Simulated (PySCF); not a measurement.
# CH₈BrNSi₂: core binding energies at several levels of theory, part 2 of 3

PySCF 2.14.0. Atoms count from 0. Earlier steps stand in the parts before.

### Step 6. Core-electron binding energies: PBE, X2C

What the job is given:

```
{"job": {"kind": "xps", "xc": "PBE"}, "charge": 0, "multiplicity": 1}
Si    -1.829958     0.423878     0.459112
N     -0.865186    -0.651125    -0.504302
C      0.543019    -0.929844    -0.317055
Si     1.630696     0.602341    -0.095083
Br     3.736409    -0.143776    -0.083308
H     -3.195135     0.422979    -0.141785
H     -1.939936     0.063246     1.912319
H     -1.229929     1.793473     0.397689
H     -1.367119    -1.419890    -0.936344
H      0.957300    -1.420127    -1.216319
H      0.765929    -1.618272     0.525911
H      1.405599     1.295955     1.203970
H      1.472904     1.557940    -1.225925
```

With the program's defaults for keys left out, this is: delta-SCF UKS PBE, pcX-2 on the ionised atom, pcseg-1 elsewhere, spin-free X2C.

What it wrote:

```text
ground state, core basis on atom 0 (Si), 173 functions
  cycle   1  E = -3275.68507940  |g| = 4.59e-01
  cycle   2  E = -3275.56776098  |g| = 8.31e-01
  cycle   3  E = -3275.73524348  |g| = 1.20e-01
  cycle   4  E = -3275.73872494  |g| = 3.76e-02
  cycle   5  E = -3275.73911237  |g| = 1.04e-02
  cycle   6  E = -3275.73914675  |g| = 1.97e-03
  cycle   7  E = -3275.73914823  |g| = 4.09e-04
  E(ground) = -3275.74131858 Eh
hole in Si 1s of atom 0
  cycle   1  E = -3206.90686304  |g| = 4.42e+00
  cycle   2  E = -3201.01909448  |g| = 3.21e+00
  cycle   3  E = -3164.55986740  |g| = 5.78e+00
  cycle   4  E = -3204.49519196  |g| = 1.57e+00
  cycle   5  E = -3207.22759254  |g| = 1.13e+00
  cycle   6  E = -3207.86515967  |g| = 5.03e-01
  cycle   7  E = -3207.97778827  |g| = 1.27e-01
  cycle   8  E = -3207.98451339  |g| = 7.99e-02
  cycle   9  E = -3207.98844833  |g| = 2.26e-02
  cycle  10  E = -3207.98879500  |g| = 7.16e-03
  cycle  11  E = -3207.98882001  |g| = 3.32e-03
  cycle  12  E = -3207.98882797  |g| = 1.08e-03
  cycle  13  E = -3207.98882773  |g| = 2.14e-04
  E(ion) = -3207.99097823 Eh   <S^2> = 0.7514   hole on atom = 1.000   binding energy = 1843.581 eV
hole in Si 2p of atom 0
  cycle   1  E = -3271.49410757  |g| = 1.23e+00
  cycle   2  E = -3265.84261524  |g| = 2.37e+00
  cycle   3  E = -3269.47282409  |g| = 1.42e+00
  cycle   4  E = -3271.61683217  |g| = 6.04e-01
  cycle   5  E = -3271.79261456  |g| = 2.53e-01
  cycle   6  E = -3271.81892106  |g| = 5.11e-02
  cycle   7  E = -3271.82030519  |g| = 3.24e-02
  cycle   8  E = -3271.82083544  |g| = 1.11e-02
  cycle   9  E = -3271.82091256  |g| = 2.77e-03
  cycle  10  E = -3271.82091689  |g| = 9.59e-04
  cycle  11  E = -3271.82091868  |g| = 2.93e-04
  E(ion) = -3271.82309442 Eh   <S^2> = 0.7516   hole on atom = 1.002   binding energy = 106.620 eV
  2p3/2 = 106.394 eV   2p1/2 = 107.017 eV
ground state, core basis on atom 1 (N), 162 functions
  cycle   1  E = -3275.68246634  |g| = 9.21e-02
  cycle   2  E = -3275.68227862  |g| = 3.65e-02
  cycle   3  E = -3275.68194392  |g| = 5.43e-02
  cycle   4  E = -3275.68260712  |g| = 6.18e-03
  cycle   5  E = -3275.68261751  |g| = 5.12e-04
  cycle   6  E = -3275.68261946  |g| = 1.74e-04
  E(ground) = -3275.68445952 Eh
hole in N 1s of atom 1
  cycle   1  E = -3260.13180474  |g| = 1.89e+00
  cycle   2  E = -3254.07822452  |g| = 3.50e+00
  cycle   3  E = -3260.33064907  |g| = 8.33e-01
  cycle   4  E = -3260.68520084  |g| = 5.39e-01
  cycle   5  E = -3260.82526960  |g| = 1.73e-01
  cycle   6  E = -3260.84024593  |g| = 4.06e-02
  cycle   7  E = -3260.84124683  |g| = 1.06e-02
  cycle   8  E = -3260.84131148  |g| = 3.13e-03
  cycle   9  E = -3260.84131751  |g| = 1.03e-03
  cycle  10  E = -3260.84132032  |g| = 1.61e-04
  E(ion) = -3260.84318349 Eh   <S^2> = 0.7589   hole on atom = 1.000   binding energy = 403.852 eV
ground state, core basis on atom 2 (C), 162 functions
  cycle   1  E = -3275.66996984  |g| = 7.54e-02
  cycle   2  E = -3275.66963678  |g| = 4.70e-02
  cycle   3  E = -3275.66968584  |g| = 4.46e-02
  cycle   4  E = -3275.67010875  |g| = 5.48e-03
  cycle   5  E = -3275.67011577  |g| = 6.77e-04
  cycle   6  E = -3275.67011846  |g| = 1.12e-04
  E(ground) = -3275.67209196 Eh
hole in C 1s of atom 2
  cycle   1  E = -3264.42429386  |g| = 1.53e+00
  cycle   2  E = -3261.78231320  |g| = 2.65e+00
  cycle   3  E = -3264.78296275  |g| = 6.09e-01
  cycle   4  E = -3264.89240686  |g| = 4.73e-01
  cycle   5  E = -3264.99033013  |g| = 1.16e-01
  cycle   6  E = -3264.99573435  |g| = 2.96e-02
  cycle   7  E = -3264.99612739  |g| = 1.15e-02
  cycle   8  E = -3264.99621915  |g| = 2.58e-03
  cycle   9  E = -3264.99622479  |g| = 4.79e-04
  E(ion) = -3264.99801724 Eh   <S^2> = 0.7615   hole on atom = 1.000   binding energy = 290.456 eV
ground state, core basis on atom 3 (Si), 173 functions
  cycle   1  E = -3275.73568867  |g| = 2.68e-01
  cycle   2  E = -3275.73558871  |g| = 4.95e-02
  cycle   3  E = -3275.73529250  |g| = 5.28e-02
  cycle   4  E = -3275.73591466  |g| = 1.16e-02
  cycle   5  E = -3275.73594426  |g| = 2.95e-03
  cycle   6  E = -3275.73594793  |g| = 3.83e-04
  E(ground) = -3275.73969361 Eh
hole in Si 1s of atom 3
  cycle   1  E = -3206.87902344  |g| = 4.42e+00
  cycle   2  E = -3205.06964877  |g| = 2.84e+00
  cycle   3  E = -3204.00552028  |g| = 2.03e+00
  cycle   4  E = -3206.86032531  |g| = 1.17e+00
  cycle   5  E = -3207.60858005  |g| = 7.94e-01
  cycle   6  E = -3207.90905335  |g| = 3.05e-01
  cycle   7  E = -3207.96163290  |g| = 1.24e-01
  cycle   8  E = -3207.97163483  |g| = 6.99e-02
  cycle   9  E = -3207.97348636  |g| = 2.61e-02
  cycle  10  E = -3207.97387670  |g| = 8.58e-03
  cycle  11  E = -3207.97391693  |g| = 2.02e-03
  cycle  12  E = -3207.97392041  |g| = 4.69e-04
  E(ion) = -3207.97762227 Eh   <S^2> = 0.7516   hole on atom = 1.000   binding energy = 1843.900 eV
hole in Si 2p of atom 3
  cycle   1  E = -3271.46524476  |g| = 1.23e+00
  cycle   2  E = -3269.71199605  |g| = 1.87e+00
  cycle   3  E = -3271.48334329  |g| = 7.70e-01
  cycle   4  E = -3271.78147641  |g| = 1.90e-01
  cycle   5  E = -3271.79347899  |g| = 1.41e-01
  cycle   6  E = -3271.80269152  |g| = 4.01e-02
  cycle   7  E = -3271.80388100  |g| = 8.37e-03
  cycle   8  E = -3271.80392385  |g| = 2.26e-03
  cycle   9  E = -3271.80392511  |g| = 9.81e-04
  cycle  10  E = -3271.80392755  |g| = 2.34e-04
  E(ion) = -3271.80770381 Eh   <S^2> = 0.7522   hole on atom = 1.002   binding energy = 106.995 eV
  2p3/2 = 106.699 eV   2p1/2 = 107.331 eV
```

Wall time 27 s (1 thread of Arm Neoverse V1, shared host); peak memory 0.61 GiB.

Binding energies by hole, beside the orbital energy of the ground state; the difference holds orbital relaxation and, for a density functional, its self-interaction error:

| hole | stands for | environment | ΔSCF (eV; 2p as the shell's mean) | −ε (eV) | ⟨S²⟩ |
| --- | --- | --- | --- | --- | --- |
| Si1s on Si0 | Si0 | silicon bonded to N, 3 H | 1843.58 | 1783.7 | 0.751 |
| Si2p on Si0 | Si0 | silicon bonded to N, 3 H | 106.60 | 94.3 | 0.752 |
| N1s on N1 | N1 | nitrogen bonded to C, Si, H | 403.85 | 380.7 | 0.759 |
| C1s on C2 | C2 | sp3 CH2 bonded to N and Si | 290.46 | 270.1 | 0.761 |
| Si1s on Si3 | Si3 | silicon bonded to C, Br, 2 H | 1843.90 | 1784.4 | 0.752 |
| Si2p on Si3 | Si3 | silicon bonded to C, Br, 2 H | 106.91 | 94.9 | 0.752 |

With the spin-orbit splitting: Si0 2p3/2 106.39, 2p1/2 107.02 eV; Si3 2p3/2 106.70, 2p1/2 107.33 eV. The table gives each 2p level as the mean over the whole 2p shell (two parts 2p3/2, one part 2p1/2), which differs a little from the single hole in the log.

### Step 7. Core holes by ΔSCF: HF, X2C

Settings changed since step 6:

```diff
@@ -1,2 +1,2 @@
-{"job": {"kind": "xps", "xc": "PBE"}, "charge": 0, "multiplicity": 1}
+{"job": {"kind": "xps", "xc": "HF"}, "charge": 0, "multiplicity": 1}
 Si    -1.829958     0.423878     0.459112
```

Method: delta-SCF UKS HF, pcX-2 on the ionised atom, pcseg-1 elsewhere, spin-free X2C.

What it wrote:

```text
ground state, core basis on atom 0 (Si), 173 functions
  cycle   1  E = -3272.87808824  |g| = 4.12e-01
  cycle   2  E = -3272.94061391  |g| = 1.49e-01
  cycle   3  E = -3272.94777764  |g| = 4.67e-02
  cycle   4  E = -3272.94867751  |g| = 7.27e-03
  cycle   5  E = -3272.94869876  |g| = 2.15e-03
  cycle   6  E = -3272.94870108  |g| = 6.58e-04
  cycle   7  E = -3272.94870139  |g| = 2.27e-04
  E(ground) = -3272.94870139 Eh
hole in Si 1s of atom 0
  cycle   1  E = -3203.99413864  |g| = 4.32e+00
  cycle   2  E = -3204.94143925  |g| = 9.97e-01
  cycle   3  E = -3205.03454485  |g| = 8.72e-02
  cycle   4  E = -3205.03655182  |g| = 2.73e-02
  cycle   5  E = -3205.03689797  |g| = 7.25e-03
  cycle   6  E = -3205.03694204  |g| = 3.00e-03
  cycle   7  E = -3205.03695721  |g| = 1.59e-03
  cycle   8  E = -3205.03696393  |g| = 6.87e-04
  cycle   9  E = -3205.03696518  |g| = 2.98e-04
  E(ion) = -3205.03696518 Eh   <S^2> = 0.7545   hole on atom = 1.000   binding energy = 1847.972 eV
hole in Si 2p of atom 0
  cycle   1  E = -3268.70750135  |g| = 1.20e+00
  cycle   2  E = -3268.99429405  |g| = 3.88e-01
  cycle   3  E = -3269.02061068  |g| = 3.37e-02
  cycle   4  E = -3269.02117282  |g| = 1.59e-02
  cycle   5  E = -3269.02135206  |g| = 6.92e-03
  cycle   6  E = -3269.02142395  |g| = 3.74e-03
  cycle   7  E = -3269.02145787  |g| = 1.59e-03
  cycle   8  E = -3269.02146468  |g| = 5.60e-04
  cycle   9  E = -3269.02146535  |g| = 2.24e-04
  E(ion) = -3269.02146535 Eh   <S^2> = 0.7607   hole on atom = 1.002   binding energy = 106.866 eV
  2p3/2 = 106.657 eV   2p1/2 = 107.252 eV
ground state, core basis on atom 1 (N), 162 functions
  cycle   1  E = -3272.89205048  |g| = 3.20e-02
  cycle   2  E = -3272.89217092  |g| = 6.37e-03
  cycle   3  E = -3272.89217913  |g| = 3.42e-03
  cycle   4  E = -3272.89218178  |g| = 4.42e-04
  E(ground) = -3272.89218178 Eh
hole in N 1s of atom 1
  cycle   1  E = -3257.33118103  |g| = 1.85e+00
  cycle   2  E = -3257.73928142  |g| = 1.04e+00
  cycle   3  E = -3258.03157582  |g| = 1.15e-01
  cycle   4  E = -3258.03618858  |g| = 2.15e-02
  cycle   5  E = -3258.03669012  |g| = 1.18e-02
  cycle   6  E = -3258.03690293  |g| = 5.07e-03
  cycle   7  E = -3258.03694481  |g| = 1.62e-03
  cycle   8  E = -3258.03694885  |g| = 4.94e-04
  E(ion) = -3258.03694885 Eh   <S^2> = 0.7767   hole on atom = 1.000   binding energy = 404.231 eV
ground state, core basis on atom 2 (C), 162 functions
  cycle   1  E = -3272.87875515  |g| = 3.19e-02
  cycle   2  E = -3272.87888112  |g| = 1.11e-02
  cycle   3  E = -3272.87890432  |g| = 3.79e-03
  cycle   4  E = -3272.87890766  |g| = 4.39e-04
  E(ground) = -3272.87890766 Eh
hole in C 1s of atom 2
  cycle   1  E = -3261.60910245  |g| = 1.50e+00
  cycle   2  E = -3261.94461842  |g| = 8.21e-01
  cycle   3  E = -3262.17024276  |g| = 1.15e-01
  cycle   4  E = -3262.17596404  |g| = 2.44e-02
  cycle   5  E = -3262.17656587  |g| = 1.58e-02
  cycle   6  E = -3262.17696757  |g| = 9.29e-03
  cycle   7  E = -3262.17719331  |g| = 2.97e-03
  cycle   8  E = -3262.17721483  |g| = 7.84e-04
  cycle   9  E = -3262.17721592  |g| = 3.04e-04
  E(ion) = -3262.17721592 Eh   <S^2> = 0.7899   hole on atom = 1.000   binding energy = 291.208 eV
ground state, core basis on atom 3 (Si), 173 functions
  cycle   1  E = -3272.94631222  |g| = 7.33e-02
  cycle   2  E = -3272.94653320  |g| = 9.14e-03
  cycle   3  E = -3272.94654879  |g| = 3.62e-03
  cycle   4  E = -3272.94655233  |g| = 8.61e-04
  cycle   5  E = -3272.94655266  |g| = 2.80e-04
  E(ground) = -3272.94655266 Eh
hole in Si 1s of atom 3
  cycle   1  E = -3203.96223271  |g| = 4.32e+00
  cycle   2  E = -3204.87488150  |g| = 1.05e+00
  cycle   3  E = -3205.01029825  |g| = 1.41e-01
  cycle   4  E = -3205.01929604  |g| = 4.02e-02
  cycle   5  E = -3205.02028162  |g| = 6.81e-03
  cycle   6  E = -3205.02035260  |g| = 3.18e-03
  cycle   7  E = -3205.02036984  |g| = 1.91e-03
  cycle   8  E = -3205.02037961  |g| = 9.62e-04
  cycle   9  E = -3205.02038298  |g| = 4.29e-04
  E(ion) = -3205.02038298 Eh   <S^2> = 0.7554   hole on atom = 1.000   binding energy = 1848.365 eV
hole in Si 2p of atom 3
  cycle   1  E = -3268.67596854  |g| = 1.21e+00
  cycle   2  E = -3268.94438197  |g| = 4.51e-01
  cycle   3  E = -3269.00061629  |g| = 5.84e-02
  cycle   4  E = -3269.00271714  |g| = 1.94e-02
  cycle   5  E = -3269.00309355  |g| = 7.57e-03
  cycle   6  E = -3269.00323898  |g| = 5.03e-03
  cycle   7  E = -3269.00327381  |g| = 3.12e-03
  cycle   8  E = -3269.00329540  |g| = 1.64e-03
  cycle   9  E = -3269.00330179  |g| = 6.21e-04
  cycle  10  E = -3269.00330277  |g| = 1.64e-04
  E(ion) = -3269.00330277 Eh   <S^2> = 0.7677   hole on atom = 1.002   binding energy = 107.301 eV
  2p3/2 = 107.076 eV   2p1/2 = 107.670 eV
```

Run time: 44 s. Hardware: 1 thread of Arm Neoverse V1, shared host; peak memory 0.65 GiB.

The holes in one table. −ε is the ground-state orbital energy:

| hole | stands for | environment | ΔSCF (eV; 2p as the shell's mean) | −ε (eV) | ⟨S²⟩ |
| --- | --- | --- | --- | --- | --- |
| Si1s on Si0 | Si0 | silicon bonded to N, 3 H | 1847.97 | 1876.3 | 0.754 |
| Si2p on Si0 | Si0 | silicon bonded to N, 3 H | 106.86 | 115.4 | 0.761 |
| N1s on N1 | N1 | nitrogen bonded to C, Si, H | 404.23 | 423.4 | 0.777 |
| C1s on C2 | C2 | sp3 CH2 bonded to N and Si | 291.21 | 306.7 | 0.790 |
| Si1s on Si3 | Si3 | silicon bonded to C, Br, 2 H | 1848.37 | 1877.2 | 0.755 |
| Si2p on Si3 | Si3 | silicon bonded to C, Br, 2 H | 107.27 | 116.2 | 0.768 |

With the spin-orbit splitting: Si0 2p3/2 106.66, 2p1/2 107.25 eV; Si3 2p3/2 107.08, 2p1/2 107.67 eV. The table gives each 2p level as the mean over the whole 2p shell (two parts 2p3/2, one part 2p1/2), which differs a little from the single hole in the log.

### Step 8. Core holes by ΔSCF: SCAN, X2C

Settings changed since step 7:

```diff
@@ -1,2 +1,2 @@
-{"job": {"kind": "xps", "xc": "HF"}, "charge": 0, "multiplicity": 1}
+{"job": {"kind": "xps", "basis": "pcX-1"}, "charge": 0, "multiplicity": 1}
 Si    -1.829958     0.423878     0.459112
```

With the program's defaults for keys left out, this is: delta-SCF UKS SCAN, pcX-1 on the ionised atom, pcseg-1 elsewhere, spin-free X2C.

What it wrote:

```text
ground state, core basis on atom 0 (Si), 153 functions
  cycle   1  E = -3276.43394900  |g| = 4.61e-01
  cycle   2  E = -3276.35695833  |g| = 7.15e-01
  cycle   3  E = -3276.48476711  |g| = 8.91e-02
  cycle   4  E = -3276.48678065  |g| = 2.96e-02
  cycle   5  E = -3276.48702108  |g| = 8.54e-03
  cycle   6  E = -3276.48704491  |g| = 1.36e-03
  cycle   7  E = -3276.48704214  |g| = 4.35e-04
  E(ground) = -3276.65781013 Eh
hole in Si 1s of atom 0
  cycle   1  E = -3207.55089959  |g| = 4.35e+00
  cycle   2  E = -3203.86281988  |g| = 2.93e+00
  cycle   3  E = -3187.03727553  |g| = 3.85e+00
  cycle   4  E = -3208.28513927  |g| = 7.09e-01
  cycle   5  E = -3208.31552716  |g| = 7.38e-01
  cycle   6  E = -3208.58864496  |g| = 1.38e-01
  cycle   7  E = -3208.59812761  |g| = 6.38e-02
  cycle   8  E = -3208.60061139  |g| = 1.69e-02
  cycle   9  E = -3208.60080311  |g| = 4.56e-03
  cycle  10  E = -3208.60081617  |g| = 1.26e-03
  cycle  11  E = -3208.60081696  |g| = 4.85e-04
  E(ion) = -3208.77975097 Eh   <S^2> = 0.7521   hole on atom = 1.000   binding energy = 1847.056 eV
hole in Si 2p of atom 0
  cycle   1  E = -3272.20751919  |g| = 1.23e+00
  cycle   2  E = -3270.49937001  |g| = 1.49e+00
  cycle   3  E = -3272.19809928  |g| = 6.50e-01
  cycle   4  E = -3272.49613400  |g| = 1.84e-01
  cycle   5  E = -3272.50627369  |g| = 1.87e-01
  cycle   6  E = -3272.52370726  |g| = 1.98e-02
  cycle   7  E = -3272.52391583  |g| = 7.93e-03
  cycle   8  E = -3272.52395929  |g| = 2.61e-03
  cycle   9  E = -3272.52396463  |g| = 6.36e-04
  cycle  10  E = -3272.52396423  |g| = 2.19e-04
  E(ion) = -3272.70585827 Eh   <S^2> = 0.7515   hole on atom = 1.002   binding energy = 107.538 eV
  2p3/2 = 107.307 eV   2p1/2 = 107.928 eV
ground state, core basis on atom 1 (N), 141 functions
  cycle   1  E = -3276.38898645  |g| = 5.11e-02
  cycle   2  E = -3276.38838749  |g| = 7.36e-02
  cycle   3  E = -3276.38953110  |g| = 1.13e-02
  cycle   4  E = -3276.38956107  |g| = 2.98e-03
  cycle   5  E = -3276.38956692  |g| = 7.17e-04
  cycle   6  E = -3276.38956620  |g| = 1.86e-04
  E(ground) = -3276.60002688 Eh
hole in N 1s of atom 1
  cycle   1  E = -3260.81086440  |g| = 1.86e+00
  cycle   2  E = -3256.99037670  |g| = 2.92e+00
  cycle   3  E = -3261.19415463  |g| = 6.64e-01
  cycle   4  E = -3261.45605654  |g| = 3.28e-01
  cycle   5  E = -3261.50701017  |g| = 1.39e-01
  cycle   6  E = -3261.51726398  |g| = 2.64e-02
  cycle   7  E = -3261.51771505  |g| = 5.81e-03
  cycle   8  E = -3261.51773500  |g| = 1.81e-03
  cycle   9  E = -3261.51773732  |g| = 9.25e-04
  cycle  10  E = -3261.51773438  |g| = 3.36e-04
  E(ion) = -3261.72681977 Eh   <S^2> = 0.7649   hole on atom = 1.000   binding energy = 404.721 eV
ground state, core basis on atom 2 (C), 141 functions
  cycle   1  E = -3276.38772074  |g| = 4.23e-02
  cycle   2  E = -3276.38721407  |g| = 6.20e-02
  cycle   3  E = -3276.38807042  |g| = 4.41e-03
  cycle   4  E = -3276.38807318  |g| = 4.05e-03
  cycle   5  E = -3276.38807493  |g| = 4.91e-04
  E(ground) = -3276.60046148 Eh
hole in C 1s of atom 2
  cycle   1  E = -3265.10780695  |g| = 1.51e+00
  cycle   2  E = -3264.03170547  |g| = 2.03e+00
  cycle   3  E = -3265.61244649  |g| = 3.74e-01
  cycle   4  E = -3265.66411031  |g| = 1.68e-01
  cycle   5  E = -3265.67947439  |g| = 6.73e-02
  cycle   6  E = -3265.68189385  |g| = 1.15e-02
  cycle   7  E = -3265.68195531  |g| = 6.27e-03
  cycle   8  E = -3265.68198168  |g| = 2.66e-03
  cycle   9  E = -3265.68198761  |g| = 8.93e-04
  cycle  10  E = -3265.68199234  |g| = 1.93e-04
  E(ion) = -3265.89241132 Eh   <S^2> = 0.7709   hole on atom = 1.000   binding energy = 291.381 eV
ground state, core basis on atom 3 (Si), 153 functions
  cycle   1  E = -3276.48315325  |g| = 1.84e-01
  cycle   2  E = -3276.48286940  |g| = 5.58e-02
  cycle   3  E = -3276.48263711  |g| = 5.84e-02
  cycle   4  E = -3276.48356192  |g| = 8.46e-03
  cycle   5  E = -3276.48357941  |g| = 3.43e-03
  cycle   6  E = -3276.48358066  |g| = 1.94e-04
  E(ground) = -3276.65621027 Eh
hole in Si 1s of atom 3
  cycle   1  E = -3207.52181964  |g| = 4.35e+00
  cycle   2  E = -3206.30162610  |g| = 2.44e+00
  cycle   3  E = -3205.07327585  |g| = 1.88e+00
  cycle   4  E = -3208.34915542  |g| = 5.85e-01
  cycle   5  E = -3208.48326386  |g| = 4.06e-01
  cycle   6  E = -3208.58334461  |g| = 7.06e-02
  cycle   7  E = -3208.58624582  |g| = 2.69e-02
  cycle   8  E = -3208.58661421  |g| = 1.17e-02
  cycle   9  E = -3208.58668835  |g| = 4.00e-03
  cycle  10  E = -3208.58669800  |g| = 8.92e-04
  cycle  11  E = -3208.58669962  |g| = 2.43e-04
  E(ion) = -3208.76567409 Eh   <S^2> = 0.7526   hole on atom = 1.000   binding energy = 1847.396 eV
hole in Si 2p of atom 3
  cycle   1  E = -3272.17803262  |g| = 1.23e+00
  cycle   2  E = -3270.78820306  |g| = 1.58e+00
  cycle   3  E = -3272.19666182  |g| = 7.52e-01
  cycle   4  E = -3272.48558867  |g| = 1.65e-01
  cycle   5  E = -3272.50074553  |g| = 1.16e-01
  cycle   6  E = -3272.50698851  |g| = 2.87e-02
  cycle   7  E = -3272.50756894  |g| = 8.46e-03
  cycle   8  E = -3272.50761634  |g| = 1.85e-03
  cycle   9  E = -3272.50761937  |g| = 8.43e-04
  cycle  10  E = -3272.50761654  |g| = 2.53e-04
  E(ion) = -3272.69027853 Eh   <S^2> = 0.7521   hole on atom = 1.002   binding energy = 107.918 eV
  2p3/2 = 107.632 eV   2p1/2 = 108.259 eV
```

It took 34 s on 1 thread of Arm Neoverse V1, shared host; peak memory 0.46 GiB.

Binding energies by hole, beside the orbital energy of the ground state; the difference holds orbital relaxation and, for a density functional, its self-interaction error:

| hole | stands for | environment | ΔSCF (eV; 2p as the shell's mean) | −ε (eV) | ⟨S²⟩ |
| --- | --- | --- | --- | --- | --- |
| Si1s on Si0 | Si0 | silicon bonded to N, 3 H | 1847.06 | 1793.7 | 0.752 |
| Si2p on Si0 | Si0 | silicon bonded to N, 3 H | 107.51 | 96.5 | 0.752 |
| N1s on N1 | N1 | nitrogen bonded to C, Si, H | 404.72 | 385.8 | 0.765 |
| C1s on C2 | C2 | sp3 CH2 bonded to N and Si | 291.38 | 274.6 | 0.771 |
| Si1s on Si3 | Si3 | silicon bonded to C, Br, 2 H | 1847.40 | 1794.4 | 0.753 |
| Si2p on Si3 | Si3 | silicon bonded to C, Br, 2 H | 107.84 | 97.2 | 0.752 |

With the spin-orbit splitting: Si0 2p3/2 107.31, 2p1/2 107.93 eV; Si3 2p3/2 107.63, 2p1/2 108.26 eV. The table gives each 2p level as the mean over the whole 2p shell (two parts 2p3/2, one part 2p1/2), which differs a little from the single hole in the log.

(Continued in part 3 of 3.)
